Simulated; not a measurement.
# Ag2Ru: a trial structure relaxed, part 2 of 2

Aim: relax Ag2Ru from this start, fluorite type (Fm-3m, No. 225), and see where it ends.

DFT PBE, scalar-relativistic, plane waves, PAW. Earlier steps stand in the parts before.

### 4 The relaxation

Contents of input.yaml:

```yaml
crystal:
  lattice:
    - [0.0, 3.1013596614, 3.1013596614]
    - [3.1013596614, 0.0, 3.1013596614]
    - [3.1013596614, 3.1013596614, 0.0]
  atoms:
    - { symbol: Ag, position: [0.25, 0.25, 0.25] }
    - { symbol: Ag, position: [0.75, 0.75, 0.75] }
    - { symbol: Ru, position: [0.0, 0.0, 0.0] }
basis:
  ecutwfc: 420
kpoints:
  mp_grid: { grid: [14, 14, 14] }
hamiltonian:
  xc: pbe
scf:
  occupations: { method: gaussian, width: 0.1 }
output:
  forces: true
  stress: true
  eigenvalues: true
  write_density: true
  write_potential: true
  elf: true
  volumetric_format: npy
relax:
  adjacent_minimum: "off"
  f_tol: 0.01
  max_steps: 80
  cell: { stress_tol: 0.05 }
```

Command:

```
> dft run input.yaml --threads 1 --pin off --max-ram 2560MiB --backend cpu --events-out ev --progress --plain --runs-dir out
```

Output, cut to the lines that bear on the results:

```text
Warning: RAYON_NUM_THREADS=1 ignored (pool sized by the plan → 1); use --threads N
[...]
Pseudopotentials: kind: paw
Pseudopotential: Ag, paw, valence charge 19, recommended cutoff 420 eV (normal), Ag.paw
Pseudopotential: Ru, paw, valence charge 16, recommended cutoff 420 eV (normal), Ru.paw
Functional definition: PBE
[...]
Crystal: 3 atoms, lattice volume = 59.660 Å³
Basis set: ecut = 420 eV, 1211 PW (Γ), exchange–correlation on 60×60×60 points (8 copies of the dense FFT grid, shifted against one another)
Bands: 33, of which v1, the nominal top of the filled ones, is band 27 counted from 1 (26 counted from 0)
Symmetry: 48 space group operations
Space group: Fm-3m (ITA 225), of the structure as read, at distance tolerance 3.9e-5 Å
k-points: 104 of 2744
[...]
SCF iter   1: F=—  HF=-21056.383407 eV  |F-HF|=—  |Δ(HF+E_count)|=         —  Δρ=4.37e-3  dr2=1.86e-2  ethr=1.77e-3  ⟨swp⟩=5.4  Hψ=11401  notcnv=0  defer=31
[...]
Fermi energy:    13.944226 eV
[...]
--- Forces (eV/Å), atoms counted from 1 ---
  atom   1  Ag     0.00000000     0.00000000    -0.00000000
  atom   2  Ag     0.00000000     0.00000000     0.00000000
  atom   3  Ru    -0.00000000     0.00000000     0.00000000
[...]
--- Stress (GPa, compression-positive) ---
       -0.014855      -0.000000       0.000000
       -0.000000      -0.014855       0.000000
        0.000000       0.000000      -0.014855
  P = ⅓ Tr σ = -0.0149 GPa (-0.149 kbar)
--- Band table (eV; the first three rows and the last of 104) ---
[...]
--- Relaxed structure (1 steps of the walk, 1 accepted, 1 SCFs on fresh bases) ---
  F+E_penalty+E_count = -21056.38404304 eV   max|allowed force component| = 2.313e-17 eV/Å   (the final SCF, on the basis selected at the relaxed cell)
  cell:  # Å, volume = 59.6604 Å³
    - [0.0, 3.1013596614, 3.1013596614]
    - [3.1013596614, 0.0, 3.1013596614]
    - [3.1013596614, 3.1013596614, 0.0]
  atoms:
    - { symbol: Ag, position: [0.25, 0.25, 0.25] }
    - { symbol: Ag, position: [0.75, 0.75, 0.75] }
    - { symbol: Ru, position: [0.0, 0.0, 0.0] }
```

It took 18 s on 1 thread of Arm Neoverse V2, shared host; peak memory 0.44 GiB.

Relaxation path:

| step | E - E(step 1) (eV/cell) | largest force component (eV/Å) | pressure (GPa) | volume (Å³) |
| --- | --- | --- | --- | --- |
| 1 | 0.0000 | 0.0000 | -0.01 | 59.66 |
| 2 | 0.0000 | 0.0000 | -0.01 | 59.66 |

Step 1 is the start. Step 2 repeats the geometry before it on a plane-wave basis chosen anew for that cell, so its energy need not be comparable with the rows above.

Lengths and angles in the start's conventional setting:

|  | before | after | change |
| --- | --- | --- | --- |
| a (Å) | 6.203 | 6.203 | 0.0 % |
| b (Å) | 6.203 | 6.203 | 0.0 % |
| c (Å) | 6.203 | 6.203 | 0.0 % |
| volume (Å³/atom) | 19.89 | 19.89 | 0.0 % |
| shortest distance (Å) | 2.686 | 2.686 | 0.0 % |
| space group (0.01 Å) | Fm-3m | Fm-3m | same |

Forces and stress were held to the start's 48 operations: a distortion of lower symmetry was not tested.

The maps below are laid out on this run's own conventional cell (a, b, c = 6.203, 6.203, 6.203 Å).

Density in a lattice plane of the grid's cell (edges 6.20 and 6.20 Å, at 0.250 of the third edge), which holds Ag.

Ten even steps from '0' (0.12 e/Å³) to '9' (19.67 e/Å³):
```
000000000000000000000000
000000000000000000000000
000002220000000002220000
000025752000000025752000
000148984100000148984100
000025752000000025752000
000002220000000002220000
000000000000000000000000
000000000000000000000000
000000000000000000000000
000000000000000000000000
000000000000000000000000
000002220000000002220000
000025752000000025752000
000148984100000148984100
000025752000000025752000
000002220000000002220000
000000000000000000000000
000000000000000000000000
000000000000000000000000
```
Columns run along the first of these edges and rows up along the second, over one cell in 24 and 20 even steps from the bottom left corner. Atoms in the plane (fractional): Ag at (0.25, 0.25), Ag at (0.75, 0.75), Ag at (0.25, 0.75), Ag at (0.75, 0.25).

ELF in the same plane.

Ten even steps from '0' (0.17) to '9' (0.84):
```
000000000000000000000000
000011211000000011211000
000134543100000134543100
000357875300000357875300
001468986410001468986410
000357875300000357875300
000134543100000134543100
000011211000000011211000
000000000000000000000000
000000000000000000000000
000000000000000000000000
000011211000000011211000
000134543100000134543100
000357875300000357875300
001468986410001468986410
000357875300000357875300
000134543100000134543100
000011211000000011211000
000000000000000000000000
000000000000000000000000
```
Columns run along the first of these edges and rows up along the second, over one cell in 24 and 20 even steps from the bottom left corner. Atoms in the plane (fractional): Ag at (0.25, 0.25), Ag at (0.75, 0.75), Ag at (0.25, 0.75), Ag at (0.75, 0.25).

Both are smooth fields of the valence electrons: close to the nuclei they are not physical.

### 5 Variant: hubbard.sites [{species: Ru, l: d, u_eff: 3.0}], hubbard.double_counting fll, occupations.method tetrahedron_uncorrected, width left out

Contents of input.yaml:

```yaml
crystal:
  lattice:
    - [0.0, 3.1013596614, 3.1013596614]
    - [3.1013596614, 0.0, 3.1013596614]
    - [3.1013596614, 3.1013596614, 0.0]
  atoms:
    - { symbol: Ag, position: [0.25, 0.25, 0.25] }
    - { symbol: Ag, position: [0.75, 0.75, 0.75] }
    - { symbol: Ru, position: [0.0, 0.0, 0.0] }
basis:
  ecutwfc: 420
kpoints:
  mp_grid: { grid: [14, 14, 14] }
hamiltonian:
  xc: pbe
  hubbard: { sites: [{ species: Ru, l: d, u_eff: 3.0 }], double_counting: fll }
scf:
  occupations: { method: tetrahedron_uncorrected }
output:
  forces: true
  eigenvalues: true
  stress: true
```

Command:

```
> dft run input.yaml --threads 1 --pin off --max-ram 2560MiB --backend cpu --events-out ev --progress --plain --runs-dir out
```

Output, cut to the lines that bear on the results:

```text
Warning: RAYON_NUM_THREADS=1 ignored (pool sized by the plan → 1); use --threads N
Ag: projections on atomic orbitals take those of the free atom [Ar 3d10] 4s2 4p6 4d10 5s1, of charge +0.00 (hamiltonian.pseudopotentials.projection_atoms); the dataset's partial waves leave at most 1.2e-5 of an orbital's norm unspanned inside its sphere
Ru: projections on atomic orbitals take those of the free atom [Ar 3d10] 4s2 4p6 4d7 5s1, of charge +0.00 (hamiltonian.pseudopotentials.projection_atoms); the dataset's partial waves leave at most 8.1e-6 of an orbital's norm unspanned inside its sphere
[...]
[... 4 set-up lines as earlier in the session ...]
[...]
Crystal: 3 atoms, lattice volume = 59.660 Å³
[...]
k-points: 104 of 2744
[...]
SCF iter   1: F=—  HF=-21054.266226 eV  |F-HF|=—  |Δ(HF+E_count)|=         —  Δρ=6.75e-2  dr2=2.73e0  ethr=3.10e-3  ⟨swp⟩=5.0  Hψ=11550  notcnv=0
[...]
SCF iter   9: F=-21053.809660 eV  HF=-21053.809660 eV  |F-HF|=3.35e-8  |Δ(HF+E_count)|=   2.90e-7  Δρ=5.86e-6  dr2=2.97e-8  ethr=1.85e-10  ⟨swp⟩=7.1  Hψ=13640  notcnv=0
[...]
SCF converged after 9 iterations
Free energy (F): -21053.809660 eV
[...]
E sigma→0 (E₀):  -21053.809660 eV
Entropy (-TS):   -0.000044 eV (-0.015 meV/atom)
Fermi energy:    13.671465 eV
[...]
--- Forces (eV/Å), atoms counted from 1 ---
  atom   1  Ag     0.00000000    -0.00000000    -0.00000000
  atom   2  Ag     0.00000000     0.00000000     0.00000000
  atom   3  Ru    -0.00000000     0.00000000     0.00000000
[...]
--- Stress (GPa, compression-positive) ---
       -0.524974       0.000000      -0.000000
        0.000000      -0.524974      -0.000000
       -0.000000       0.000000      -0.524974
  P = ⅓ Tr σ = -0.5250 GPa (-5.250 kbar)
--- Band table (eV; the first three rows and the last of 104) ---
[...]
Occupation matrices written to <dir>
```

Wall time 12 s (1 thread of Arm Neoverse V2, shared host); peak memory 0.53 GiB.

| run | ending | energy change | pressure (GPa) | gap (eV) | force (eV/Å) | cycles | time |
| --- | --- | --- | --- | --- | --- | --- | --- |
| step 4 | converged | 0 | 0.0 | 0.00 | 0.00 | - | 18 s |
| variant | converged | +848.9 meV/atom (σ→0) (U changed: no physical gain or loss) | -0.5 | 0.00 | 0.00 | 9 | 12 s |

Changing the Hubbard U and smearing moves the energy by +848.9 meV/atom (σ→0 values), and the pressure goes from 0.0 to -0.5 GPa. The U term adds an energy of its own, so the shift says nothing about which run is better.

### 6 Results

The summary covers parts 1 to 2. Changes of volume or cell count from the first structure of part 1.

Formation energies count from the elements, computed with the same settings in runs not shown here.

| quantity | value |
| --- | --- |
| cell (conventional) | a = 6.203 Å, b = 6.203 Å, c = 6.203 Å, α = 90.00°, β = 90.00°, γ = 90.00° |
| space group | Fm-3m (No. 225) |
| volume | 19.89 Å³/atom |
| gap on the mesh | none (metal) |
| formation energy from the elements | +1.145 eV/atom |

**Reading.** The space group stayed Fm-3m, and from the first guess the volume went from 16.99 to 19.89 Å³/atom. The formation energy of +1.15 eV/atom is positive, so the elements lie lower than this structure; another structure of the compound can lie lower.
